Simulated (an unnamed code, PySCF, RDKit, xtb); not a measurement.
# Which structure has the formula C2H9AlN+?, part 2 of 3

Only the formula C2H9AlN+ is given (charge +1). Aim: find the structure of lowest free energy at 298.15 K, then its properties.

xtb, the unnamed code and PySCF; isolated molecules. Earlier steps stand in the parts before.

### Step 6. The relaxed candidates

| label | spin | r2SCAN-D4/def2-SVP (kcal/mol) | PBE0-D3(BJ)/def2-SVP, relaxed (kcal/mol) | time |
| --- | --- | --- | --- | --- |
| c687a | singlet | 0.0 | 0.0 | 17 s |
| c704c | singlet | 18.5 | 16.6 | 31 s |
| c704b | singlet | 19.6 | 17.1 | 23 s |
| c110a | singlet | 19.3 | 18.4 | 16 s |
| c110b | singlet | 19.2 | 18.6 | 20 s |

c687a: Bond lengths: C1–Al3 1.921 Å, C2–Al3 1.921 Å, Al3–N4 2.027 Å, C1–H5 1.102 Å, C1–H6 1.103 Å, C1–H7 1.104 Å, C2–H8 1.104 Å, C2–H9 1.101 Å, C2–H10 1.104 Å, N4–H11 1.027 Å, N4–H12 1.026 Å, N4–H13 1.027 Å. Some angles: C1–Al3–C2 141.2°, C1–Al3–N4 108.1°, C2–Al3–N4 110.7°, Al3–C1–H5 110.9°, Al3–C1–H6 112.2°, Al3–C1–H7 112.1°, Al3–C2–H8 110.1°, Al3–C2–H9 115.0°, Al3–C2–H10 110.1°, Al3–N4–H11 112.4°.

c704c: Bond lengths: C1–C2 1.531 Å, C2–Al3 1.931 Å, Al3–N4 2.016 Å, C1–H5 1.102 Å, C1–H6 1.100 Å, C1–H7 1.102 Å, C2–H8 1.107 Å, C2–H9 1.107 Å, Al3–H10 1.567 Å, N4–H11 1.028 Å, N4–H12 1.028 Å, N4–H13 1.027 Å. Some angles: C1–C2–Al3 117.1°, C2–Al3–N4 110.7°, C1–C2–H8 110.8°, C1–C2–H9 110.8°, Al3–C2–H8 106.7°, Al3–C2–H9 106.7°, C2–C1–H5 112.5°, C2–C1–H6 110.9°, C2–C1–H7 112.5°, C2–Al3–H10 143.1°.

c704b: Bond lengths: C1–C2 1.533 Å, C2–Al3 1.929 Å, Al3–N4 2.020 Å, C1–H5 1.100 Å, C1–H6 1.100 Å, C1–H7 1.100 Å, C2–H8 1.108 Å, C2–H9 1.108 Å, Al3–H10 1.568 Å, N4–H11 1.028 Å, N4–H12 1.026 Å, N4–H13 1.028 Å. Some angles: C1–C2–Al3 116.4°, C2–Al3–N4 111.0°, C1–C2–H8 110.6°, C1–C2–H9 110.6°, Al3–C2–H8 107.1°, Al3–C2–H9 107.1°, C2–C1–H5 112.1°, C2–C1–H6 110.6°, C2–C1–H7 112.1°, C2–Al3–H10 143.8°.

c110a: Bond lengths: C2–Al3 1.918 Å, C1–N4 1.488 Å, Al3–N4 2.003 Å, C1–H5 1.098 Å, C1–H6 1.097 Å, C1–H7 1.097 Å, N4–H8 1.028 Å, N4–H9 1.028 Å, Al3–H10 1.568 Å, C2–H11 1.101 Å, C2–H12 1.103 Å, C2–H13 1.103 Å. Some angles: C2–Al3–N4 112.9°, C1–N4–Al3 118.1°, C2–Al3–H10 141.4°, N4–Al3–H10 105.7°, Al3–C2–H11 110.9°, Al3–C2–H12 111.9°, Al3–C2–H13 111.9°, C1–N4–H8 109.4°, C1–N4–H9 109.4°, Al3–N4–H8 108.1°.

### Step 7. Harmonic analysis of the finalists

The lowest few in one piece go on as finalists (c110a, c110b drop out). Harmonic vibrations at PBE0-D3(BJ)/def2-SVP test each finalist and give the zero-point energy and the thermal terms. The first, c687a:

The input, input.yaml:

```yaml
crystal:
  periodic: [false, false, false]
  atoms:
    - symbol: C
      position_ang: [-0.518199, 2.383434, -1.530924]
    - symbol: C
      position_ang: [0.124890, -0.531985, 0.525080]
    - symbol: Al
      position_ang: [-0.001608, 1.303885, -0.027697]
    - symbol: "N"
      position_ang: [0.611519, 2.541925, 1.455036]
    - symbol: H
      position_ang: [-0.868901, 1.753982, -2.364055]
    - symbol: H
      position_ang: [-1.335498, 3.081493, -1.281129]
    - symbol: H
      position_ang: [0.319206, 2.993106, -1.911527]
    - symbol: H
      position_ang: [-0.863604, -1.018049, 0.453676]
    - symbol: H
      position_ang: [0.498781, -0.685048, 1.548966]
    - symbol: H
      position_ang: [0.787772, -1.088813, -0.159811]
    - symbol: H
      position_ang: [-0.122861, 3.198907, 1.745364]
    - symbol: H
      position_ang: [0.914197, 2.054745, 2.305621]
    - symbol: H
      position_ang: [1.398213, 3.136995, 1.168299]
basis:
  gaussian:
    orbitals: def2-SVP
total_charge: 1
magnetization:
  spin_polarized: false
hamiltonian:
  xc: {name: PBE0}
  dispersion: d3bj
scf:
  lower_state_search: off
phonons: {}
```

The run is started by

```bash
$ dft run input.yaml --threads 2 --pin off --max-ram 4350MiB --events-out events.jsonl --progress --plain --runs-dir runs
```

Log (excerpt; [...] marks lines left out):

```text
Warning: RAYON_NUM_THREADS=2 ignored (pool sized by the plan → 2); use --threads N
Functional definition: PBE0
  name "PBE0"
[...]
1144 factors; integrals over basis functions are off by at most 3.2e-4 eV
[...]
mean field -10290.50040548 eV, -378.1689147497 hartree, gradient 2.6e-6 eV, S^2 0.000000; 0 other end points of the search recorded, 0 dependent functions left out
[...]
reference -10290.50043612 eV, -378.1689158755 hartree; 20, 20 occupied and 85, 85 virtual orbitals, 1144 factors
[...]
WARN: phonons: modes at or below zero, which the zero-point energy, F, S and C_V leave out: 2, the lowest at -63.36 cm⁻¹. A minimum has none, and a first-order saddle one
[...]
Atom 11 at     0.914197     2.054745     2.305621 Å, force     0.000157    -0.000121     0.000027 eV/Å
Atom 12 at     1.398213     3.136995     1.168299 Å, force    -0.000047     0.000055    -0.000009 eV/Å
Dipole moment:     0.289452     0.586572     0.700072 e Å
Vibrations: -63.36 -40.81 59.95 160.14 167.16 170.71 452.05 577.49 582.62 603.16 612.17 696.02 739.18 740.94 813.35 1232.82 1234.11 1336.23 1404.25 1404.59 1409.00 1413.16 1619.55 1622.17 3048.46 3049.60 3140.78 3143.64 3163.46 3166.85 3447.56 3542.53 3557.71 cm⁻¹, zero-point energy 2.994926 eV
Checks for a lower state left out: stability, starts, cluster_reference, orbital_swaps, neighbouring_geometries, increment
```

Run time: 2.5 min. Hardware: 2 threads of Intel Xeon at 2.70GHz, shared host.

### Step 8. c687a is a saddle point: moving off it

The lowest mode of c687a is imaginary, 63i cm⁻¹. The structure is pushed 0.25 Å along it and relaxed again.

The input, input.yaml:

```yaml
crystal:
  periodic: [false, false, false]
  atoms:
    - {symbol: C, position_ang: [-0.512913, 2.373540, -1.524953]}
    - {symbol: C, position_ang: [0.121637, -0.527050, 0.514883]}
    - {symbol: Al, position_ang: [0.004709, 1.300904, -0.022434]}
    - {symbol: "N", position_ang: [0.594993, 2.540059, 1.462162]}
    - {symbol: H, position_ang: [-0.860759, 1.748692, -2.365589]}
    - {symbol: H, position_ang: [-1.325952, 3.088847, -1.292366]}
    - {symbol: H, position_ang: [0.326898, 3.000688, -1.909164]}
    - {symbol: H, position_ang: [-0.913274, -0.955408, 0.676850]}
    - {symbol: H, position_ang: [0.723105, -0.697195, 1.472100]}
    - {symbol: H, position_ang: [0.599925, -1.144298, -0.301526]}
    - {symbol: H, position_ang: [-0.119480, 3.247881, 1.693308]}
    - {symbol: H, position_ang: [0.828150, 2.059613, 2.330173]}
    - {symbol: H, position_ang: [1.427739, 3.091176, 1.205794]}
basis:
  gaussian: {orbitals: def2-SVP}
total_charge: 1
hamiltonian: {xc: {name: PBE0}, dispersion: d3bj}
scf: {lower_state_search: "off"}
relax: {f_tol: 0.003}
```

The run is started by

```bash
$ dft run input.yaml --threads 2 --pin off --max-ram 4350MiB --events-out events.jsonl --progress --plain --runs-dir runs
```

Log (excerpt; [...] marks lines left out):

```text
Warning: RAYON_NUM_THREADS=2 ignored (pool sized by the plan → 2); use --threads N
[...]
[... 2 set-up lines as earlier in the session ...]
[...]
1144 factors; integrals over basis functions are off by at most 3.8e-4 eV
[...]
mean field -10290.44187521 eV, -378.1667638020 hartree, gradient 2.3e-6 eV, S^2 0.000000; 0 other end points of the search recorded, 0 dependent functions left out
[...]
Atom 9 at    -0.057161    -1.221140    -0.310180 Å, force    -0.000636    -0.000918    -0.001855 eV/Å
Atom 10 at    -0.146253     3.326420     1.570896 Å, force     0.000606    -0.000659    -0.000090 eV/Å
Atom 11 at     0.472617     2.044473     2.398661 Å, force     0.000188     0.000648    -0.000191 eV/Å
Atom 12 at     1.421066     2.917811     1.389452 Å, force    -0.000700    -0.000767     0.000268 eV/Å
Dipole moment:     0.228207     0.576010     0.729706 e Å
Checks for a lower state left out: stability, starts, cluster_reference, orbital_swaps, neighbouring_geometries, increment
```

Run time: 56 s. Hardware: 2 threads of Intel Xeon at 2.70GHz, shared host.

The energy changes by -0.25 kcal/mol.

### Step 9. Zero-point energy and free-energy terms

At 298.15 K and 1 atm, ideal gas, rigid rotor and harmonic oscillator:

| label | SMILES | spin | point group | lowest mode (cm⁻¹) | zero-point (kcal/mol) | G − E (kcal/mol) |
| --- | --- | --- | --- | --- | --- | --- |
| c687a | [CH3][Al]([CH3])[NH3+] | singlet | C1 | 18 | 69.2 | 47.3 |
| c704c | C[CH2][AlH][NH3+] | singlet | Cs | 51 | 69.5 | 49.6 |
| c704b | C[CH2][AlH][NH3+] | singlet | Cs | 43 | 69.4 | 49.3 |

Chiral structures get −RT ln 2 for their mirror image.

### Step 10. Last filter: a higher level

Single points at CCSD(T)/def2-SVP + MP2/def2-TZVPP - MP2/def2-SVP on the refined geometries decide the order.

c687a, CCSD(T)/def2-SVP:

The input, input.yaml:

```yaml
crystal:
  periodic: [false, false, false]
  atoms:
    - symbol: C
      position_ang: [-0.446399, 2.397533, -1.574849]
    - symbol: C
      position_ang: [0.161992, -0.524475, 0.514115]
    - symbol: Al
      position_ang: [0.000665, 1.300794, -0.062146]
    - symbol: "N"
      position_ang: [0.480040, 2.517071, 1.487867]
    - symbol: H
      position_ang: [-0.656734, 1.778884, -2.461528]
    - symbol: H
      position_ang: [-1.343502, 3.012028, -1.385370]
    - symbol: H
      position_ang: [0.367768, 3.092250, -1.842986]
    - symbol: H
      position_ang: [-0.536587, -0.758833, 1.335770]
    - symbol: H
      position_ang: [1.177266, -0.755367, 0.879536]
    - symbol: H
      position_ang: [-0.057161, -1.221140, -0.310180]
    - symbol: H
      position_ang: [-0.146253, 3.326420, 1.570896]
    - symbol: H
      position_ang: [0.472617, 2.044473, 2.398661]
    - symbol: H
      position_ang: [1.421066, 2.917811, 1.389452]
basis:
  gaussian:
    orbitals: def2-SVP
correlation:
  method: ccsd_t
  frozen_orbitals: {C: 1, Al: 5, H: 0, "N": 1}
total_charge: 1
```

The run is started by

```bash
$ dft run input.yaml --threads 2 --pin off --max-ram 4350MiB --events-out events.jsonl --progress --plain --runs-dir runs
```

Log (excerpt; [...] marks lines left out):

```text
Warning: RAYON_NUM_THREADS=2 ignored (pool sized by the plan → 2); use --threads N
Functional definition: HF
  name "HF"
[...]
1066 factors; integrals over basis functions are off by at most 1.2e-3 eV
[...]
mean field -10258.84344141 eV, -377.0055427778 hartree, gradient 2.5e-6 eV, S^2 0.000000; 0 other end points of the search recorded, 0 dependent functions left out
8 core orbitals not correlated: weight in the atoms' cores, before any rotation towards them, 1.000 or more for the frozen orbitals, at most 0.000 for the correlated occupied ones
reference -10258.84344141 eV, -377.0055427778 hartree; 12, 12 occupied and 85, 85 virtual orbitals, 1066 factors
second order -14.44647153 eV of doubles, -0.00000000 eV of singles
cycle   1  -15.46393551 eV  change    -1.0e0 eV  update   7.3e-2
[...]
cycle   8  -15.90701989 eV  change    2.4e-8 eV  update   2.0e-5
perturbative correction -0.40833922 eV, -0.0150061897 hartree
Total energy: -10275.15880052 eV, -377.6051211665 hartree
```

Wall time 5.4 s (2 threads of Intel Xeon at 2.70GHz, shared host).

### Step 11. c687a at MP2/def2-TZVPP

The input, input.yaml:

```yaml
crystal:
  periodic: [false, false, false]
  atoms:
    - {symbol: C, position_ang: [-0.446399, 2.397533, -1.574849]}
    - {symbol: C, position_ang: [0.161992, -0.524475, 0.514115]}
    - {symbol: Al, position_ang: [0.000665, 1.300794, -0.062146]}
    - {symbol: "N", position_ang: [0.480040, 2.517071, 1.487867]}
    - {symbol: H, position_ang: [-0.656734, 1.778884, -2.461528]}
    - {symbol: H, position_ang: [-1.343502, 3.012028, -1.385370]}
    - {symbol: H, position_ang: [0.367768, 3.092250, -1.842986]}
    - {symbol: H, position_ang: [-0.536587, -0.758833, 1.335770]}
    - {symbol: H, position_ang: [1.177266, -0.755367, 0.879536]}
    - {symbol: H, position_ang: [-0.057161, -1.221140, -0.310180]}
    - {symbol: H, position_ang: [-0.146253, 3.326420, 1.570896]}
    - {symbol: H, position_ang: [0.472617, 2.044473, 2.398661]}
    - {symbol: H, position_ang: [1.421066, 2.917811, 1.389452]}
basis:
  gaussian: {orbitals: def2-TZVPP}
total_charge: 1
correlation: {method: mp2, frozen_orbitals: {C: 1, Al: 5, H: 0, "N": 1}}
```

The run is started by

```bash
$ dft run input.yaml --threads 2 --pin off --max-ram 4350MiB --events-out events.jsonl --progress --plain --runs-dir runs
```

Log (excerpt; [...] marks lines left out):

```text
Warning: RAYON_NUM_THREADS=2 ignored (pool sized by the plan → 2); use --threads N
[... 2 set-up lines as earlier in the session ...]
[...]
1490 factors; integrals over basis functions are off by at most 1.1e-3 eV
[...]
mean field -10265.32939120 eV, -377.2438970365 hartree, gradient 2.8e-6 eV, S^2 0.000000; 0 other end points of the search recorded, 0 dependent functions left out
8 core orbitals not correlated: weight in the atoms' cores, before any rotation towards them, 1.000 or more for the frozen orbitals, at most 0.000 for the correlated occupied ones
reference -10265.32939120 eV, -377.2438970365 hartree; 12, 12 occupied and 241, 241 virtual orbitals, 1490 factors
second order -17.75328231 eV of doubles, -0.00000000 eV of singles
Total energy: -10283.08267352 eV, -377.8963181279 hartree
```

Wall time 4.8 s (2 threads of Intel Xeon at 2.70GHz, shared host); peak memory 0.59 GiB.

### Step 12. c704c at CCSD(T)/def2-SVP

The input, input.yaml:

```yaml
crystal:
  periodic: [false, false, false]
  atoms:
    - {symbol: C, position_ang: [-1.211660, -0.939337, 0.719911]}
    - {symbol: C, position_ang: [0.039479, -0.902989, -0.162399]}
    - {symbol: Al, position_ang: [0.126286, 0.476441, -1.510693]}
    - {symbol: N, position_ang: [-1.532683, 1.620623, -1.468330]}
    - {symbol: H, position_ang: [-2.132797, -1.109403, 0.138673]}
    - {symbol: H, position_ang: [-1.153990, -1.760726, 1.449498]}
    - {symbol: H, position_ang: [-1.340547, -0.015500, 1.307391]}
    - {symbol: H, position_ang: [0.952674, -0.803225, 0.454835]}
    - {symbol: H, position_ang: [0.179811, -1.868571, -0.684774]}
    - {symbol: H, position_ang: [1.027656, 1.054182, -2.655248]}
    - {symbol: H, position_ang: [-1.328202, 2.612079, -1.291462]}
    - {symbol: H, position_ang: [-2.044213, 1.613239, -2.359605]}
    - {symbol: H, position_ang: [-2.201204, 1.327218, -0.745914]}
basis:
  gaussian: {orbitals: def2-SVP}
total_charge: 1
correlation: {method: ccsd_t, frozen_orbitals: {C: 1, Al: 5, H: 0, "N": 1}}
```

The run is started by

```bash
$ dft run input.yaml --threads 2 --pin off --max-ram 4350MiB --events-out events.jsonl --progress --plain --runs-dir runs
```

Log (excerpt; [...] marks lines left out):

```text
Warning: RAYON_NUM_THREADS=2 ignored (pool sized by the plan → 2); use --threads N
[... 2 set-up lines as earlier in the session ...]
[...]
1065 factors; integrals over basis functions are off by at most 1.1e-3 eV
[...]
mean field -10258.17534037 eV, -376.9809905175 hartree, gradient 3.0e-6 eV, S^2 0.000000; 0 other end points of the search recorded, 0 dependent functions left out
8 core orbitals not correlated: weight in the atoms' cores, before any rotation towards them, 1.000 or more for the frozen orbitals, at most 0.000 for the correlated occupied ones
reference -10258.17534037 eV, -376.9809905175 hartree; 12, 12 occupied and 85, 85 virtual orbitals, 1065 factors
second order -14.43012932 eV of doubles, -0.00000000 eV of singles
cycle   1  -15.44926489 eV  change    -1.0e0 eV  update   7.5e-2
[...]
cycle   8  -15.92274812 eV  change    1.3e-5 eV  update   2.8e-5
perturbative correction -0.41131983 eV, -0.0151157249 hartree
Total energy: -10274.50940831 eV, -377.5812564430 hartree
```

Wall time 5.4 s (2 threads of Intel Xeon at 2.70GHz, shared host).

### Step 13. Putting it together

Energies in kcal/mol from c687a; G adds the thermal terms to the CCSD(T)/def2-SVP + MP2/def2-TZVPP - MP2/def2-SVP energy. The columns left of the relaxed level are at the tight-binding geometries.

| label | SMILES | spin | GFN2-xTB | HF/STO-3G | r2SCAN-D4/def2-SVP | PBE0-D3(BJ)/def2-SVP | HF/def2-SVP | MP2/def2-SVP | CCSD(T)/def2-SVP + MP2/def2-TZVPP - MP2/def2-SVP | G | share at equilibrium | T1 |
| --- | --- | --- | --- | --- | --- | --- | --- | --- | --- | --- | --- | --- |
| c687a | [CH3][Al]([CH3])[NH3+] | singlet | 0.0 | 0.0 | 0.0 | 0.0 | 0.0 | 0.0 | 0.0 | 0.0 | 100.0 % | 0.008 |
| c704c | C[CH2][AlH][NH3+] | singlet | 5.2 | 15.9 | 18.5 | 16.9 | 15.4 | 15.8 | 17.6 | 19.9 | < 0.1 % | 0.008 |
| c704b | C[CH2][AlH][NH3+] | singlet | 4.5 | 18.6 | 19.6 | 17.3 | 15.2 | 16.0 | 18.0 | 19.9 | < 0.1 % | 0.008 |

Lowest found: c687a, `[CH3][Al]([CH3])[NH3+]`, a singlet of point group C1. Bond lengths: C1–Al3 1.921 Å, C2–Al3 1.921 Å, Al3–N4 2.028 Å, C1–H5 1.101 Å, C1–H6 1.104 Å, C1–H7 1.103 Å, C2–H8 1.104 Å, C2–H9 1.103 Å, C2–H10 1.101 Å, N4–H11 1.027 Å, N4–H12 1.026 Å, N4–H13 1.028 Å. Some angles: C1–Al3–C2 143.0°, C1–Al3–N4 108.3°, C2–Al3–N4 108.7°, Al3–C1–H5 111.0°, Al3–C1–H6 111.8°, Al3–C1–H7 112.3°, Al3–C2–H8 111.8°, Al3–C2–H9 112.1°, Al3–C2–H10 111.1°, Al3–N4–H11 113.0°.

```xyz
13

C    -0.4464    2.3975   -1.5748
C     0.1620   -0.5245    0.5141
Al    0.0007    1.3008   -0.0621
N     0.4800    2.5171    1.4879
H    -0.6567    1.7789   -2.4615
H    -1.3435    3.0120   -1.3854
H     0.3678    3.0922   -1.8430
H    -0.5366   -0.7588    1.3358
H     1.1773   -0.7554    0.8795
H    -0.0572   -1.2211   -0.3102
H    -0.1463    3.3264    1.5709
H     0.4726    2.0445    2.3987
H     1.4211    2.9178    1.3895
```

(Continued in part 3 of 3.)
